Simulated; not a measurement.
**CH₃Br₂In: geometry optimisation**

The task: find the minimum of CH₃Br₂In nearest to the start.

Method: RKS PBE-D4/def2-SVPD; program: unnamed code.

1 further run of the same task is left out (set aside as unsound or not needed).

## Step 1: Where the work starts

7 atoms, charge 0, spin multiplicity 1.

Atoms are counted from 1 here; the program's logs count them from 0.

Bond lengths: C1–In2 2.162 Å, C1–H5 1.104 Å, C1–H6 1.105 Å, C1–H7 1.106 Å, In2–Br3 2.513 Å, In2–Br4 2.514 Å. Angles: In2–C1–H5 109.1°, In2–C1–H6 108.9°, In2–C1–H7 107.9°, H5–C1–H6 111.0°, H5–C1–H7 110.1°, H6–C1–H7 109.7°, C1–In2–Br3 123.8°, C1–In2–Br4 123.7°, Br3–In2–Br4 112.4°.

As a file:

```xyz
7
charge 0, multiplicity 1
C    -0.1462    1.1642   -0.0552
In    0.1153   -0.9790    0.0537
Br    1.9895   -2.0991    1.2985
Br   -1.4161   -2.6306   -1.0622
H    -1.1953    1.3876   -0.3182
H     0.1200    1.6068    0.9214
H     0.5328    1.5501   -0.8379
```

## Step 2: Relaxation

The input, input.yaml:

```yaml
crystal:
  periodic: [false, false, false]
  atoms:
    - { symbol: C, position_ang: [-0.146219, 1.164185, -0.055215] }
    - { symbol: In, position_ang: [0.115315, -0.979002, 0.053693] }
    - { symbol: Br, position_ang: [1.989522, -2.099102, 1.298533] }
    - { symbol: Br, position_ang: [-1.416142, -2.630595, -1.062235] }
    - { symbol: H, position_ang: [-1.195293, 1.387564, -0.318207] }
    - { symbol: H, position_ang: [0.120026, 1.606819, 0.921354] }
    - { symbol: H, position_ang: [0.532791, 1.55013, -0.837915] }
basis:
  gaussian: { orbitals: def2-SVPD }
hamiltonian:
  xc: pbe
  dispersion: d4
output:
  forces: true
relax:
  f_tol: 0.003
  max_steps: 120
```

Run with:

```bash
> dft run input.yaml --threads 1 --pin off --max-ram 2560MiB --backend cpu --events-out ev --progress --plain --runs-dir out
```

The log of the run:

```text
Warning: RAYON_NUM_THREADS=1 ignored (pool sized by the plan → 1); use --threads N
The last accepted step is kept in <dir> (removed where the run ends without a failure and the disk answers)
Engine: dft, x86_64-unknown-linux-gnu
Functional definition: PBE
  parameter kappa = 0.804
  parameter beta = 0.06672455060314922
  exchange = pbe_x(kappa = kappa, mu = beta*pi^2/3)
  correlation = pbe_c(beta = beta)
1592 factors; their error is unknown
mean field evaluation 1: about -146306.5612 eV, gradient 5.8e1 eV
mean field evaluation 2: about -146284.4242 eV, gradient 9.2e1 eV
mean field evaluation 4: about -146314.9589 eV, gradient 1.3e1 eV
mean field evaluation 8: about -146315.4243 eV, gradient 1.6e-1 eV
mean field evaluation 16: about -146315.3670 eV, gradient 8.2e-5 eV
mean field -146315.36703086 eV, -5376.9905622663 hartree, gradient 3.8e-5 eV, S^2 0.000000; 0 other end points of the search recorded, 0 dependent functions left out
the calculation of the forces begins
reference -146315.36708871 eV, -5376.9905643922 hartree; 50, 50 occupied and 108, 108 virtual orbitals, 1592 factors
relax step   1: F+E_penalty+E_count = -146315.53459086 eV  Δ(F+E_penalty+E_count) = +0.000e0 eV  max|allowed force component| = 1.802e-2 eV/Å  Δτ_max = 0.0000 Å  (28 SCF iters, accepted)
these checks for a lower state are left out or cut short: starts, cluster_reference, orbital_swaps, neighbouring_geometries, increment
1592 factors; their error is unknown
mean field -146315.36702580 eV, -5376.9905620803 hartree, gradient 1.2e-5 eV, S^2 0.000000; 0 other end points of the search recorded, 0 dependent functions left out
the calculation of the forces begins
reference -146315.36708365 eV, -5376.9905642062 hartree; 50, 50 occupied and 108, 108 virtual orbitals, 1592 factors
relax step   2: F+E_penalty+E_count = -146315.53460430 eV  Δ(F+E_penalty+E_count) = -1.345e-5 eV  max|allowed force component| = 1.012e-2 eV/Å  Δτ_max = 0.0058 Å  (30 SCF iters, accepted)
these checks for a lower state are left out or cut short: starts, cluster_reference, orbital_swaps, neighbouring_geometries, increment
1592 factors; their error is unknown
mean field -146315.36707330 eV, -5376.9905638258 hartree, gradient 1.6e-5 eV, S^2 0.000000; 0 other end points of the search recorded, 0 dependent functions left out
the calculation of the forces begins
reference -146315.36713114 eV, -5376.9905659516 hartree; 50, 50 occupied and 108, 108 virtual orbitals, 1592 factors
relax step   3: F+E_penalty+E_count = -146315.53464908 eV  Δ(F+E_penalty+E_count) = -4.477e-5 eV  max|allowed force component| = 2.630e-3 eV/Å  Δτ_max = 0.0033 Å  (23 SCF iters, accepted)
1592 factors; their error is unknown
mean field evaluation 32: about -146315.4233 eV, gradient 1.2e-1 eV
mean field -146315.36707330 eV, -5376.9905638258 hartree, gradient 1.6e-5 eV, S^2 0.000000; 1 other end points of the search recorded, 0 dependent functions left out
the calculation of the forces begins
reference -146315.36713114 eV, -5376.9905659516 hartree; 50, 50 occupied and 108, 108 virtual orbitals, 1592 factors
Total energy: -146315.53470692 eV, -5376.9967242480 hartree
Atom 0 at    -0.145091     1.163585    -0.055872 Å, force    -0.002029    -0.001627     0.000818 eV/Å
Atom 1 at     0.113503    -0.978587     0.054378 Å, force    -0.001029     0.001769    -0.000823 eV/Å
Atom 2 at     1.989776    -2.096802     1.298334 Å, force     0.000293     0.000264    -0.000031 eV/Å
Atom 3 at    -1.417442    -2.630591    -1.062251 Å, force     0.000286    -0.000046     0.000264 eV/Å
Atom 4 at    -1.194353     1.385280    -0.318842 Å, force     0.002630     0.000111     0.000062 eV/Å
Atom 5 at     0.120182     1.604416     0.921631 Å, force     0.000245    -0.000148    -0.001760 eV/Å
Atom 6 at     0.533425     1.552697    -0.837370 Å, force    -0.000395    -0.000323     0.001472 eV/Å
Dipole moment:    -0.087008     0.717319    -0.034008 e Å
```

Wall time 32 s (1 thread of Intel Xeon Platinum 8259CL at 2.50GHz (Skylake/Cascade Lake), shared host); peak memory 0.25 GiB.

The steps of the relaxation:

```
step  energy from step 1 (eV)  largest force component (eV/Å)
   1                   0.0000                          0.0180
   2                   0.0000                          0.0101
   3                  -0.0001                          0.0026
```

Close pairs (by a distance rule), those that changed most:

```
   bond  before (Å)  after (Å)  change (Å)
 C1–In2       2.162      2.161      -0.001
In2–Br4       2.514      2.514      +0.000
In2–Br3       2.513      2.514      +0.000
  C1–H5       1.104      1.104      -0.000
  C1–H6       1.105      1.105      -0.000
  C1–H7       1.106      1.106      -0.000
```

## Step 3: Summary of results

| quantity | value |
| --- | --- |
| energy gained | 0.0001 eV |
| root mean square move | 0.002 Å |
| dipole moment | 3.47 D |

What this shows: Bond lengths: C1–In2 2.161 Å, C1–H5 1.104 Å, C1–H6 1.105 Å, C1–H7 1.106 Å, In2–Br3 2.514 Å, In2–Br4 2.514 Å. Angles: In2–C1–H5 109.0°, In2–C1–H6 108.8°, In2–C1–H7 108.2°, H5–C1–H6 111.0°, H5–C1–H7 110.1°, H6–C1–H7 109.7°, C1–In2–Br3 123.8°, C1–In2–Br4 123.8°, Br3–In2–Br4 112.5°. No frequencies were computed here.
